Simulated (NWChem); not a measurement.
|  | SMILES | formula | geometry optimised at |
|---|---|---|---|
| A | N[Si](N)(F)Cl | SiN2H4ClF | PBE0/def2-SVP |
| B | C(#C[SiH3])C=C | C4H6Si | PBE0/def2-SVP |
| C | [NH]=[Ti]([NH2])[OH] | TiN2H4O | PBE-D3(BJ)/def2-SVP |
| D | C(=C=C)Br | C3H3Br | PBE-D3(BJ)/def2-SVP |

Rank by dipole moment, lowest first, as NWChem gives it at BHandHLYP/6-31G*. Flexible species stand in one conformer each, which need not be the lowest.

C (0.79 D), B (1.19 D), D (1.90 D), A (2.86 D)
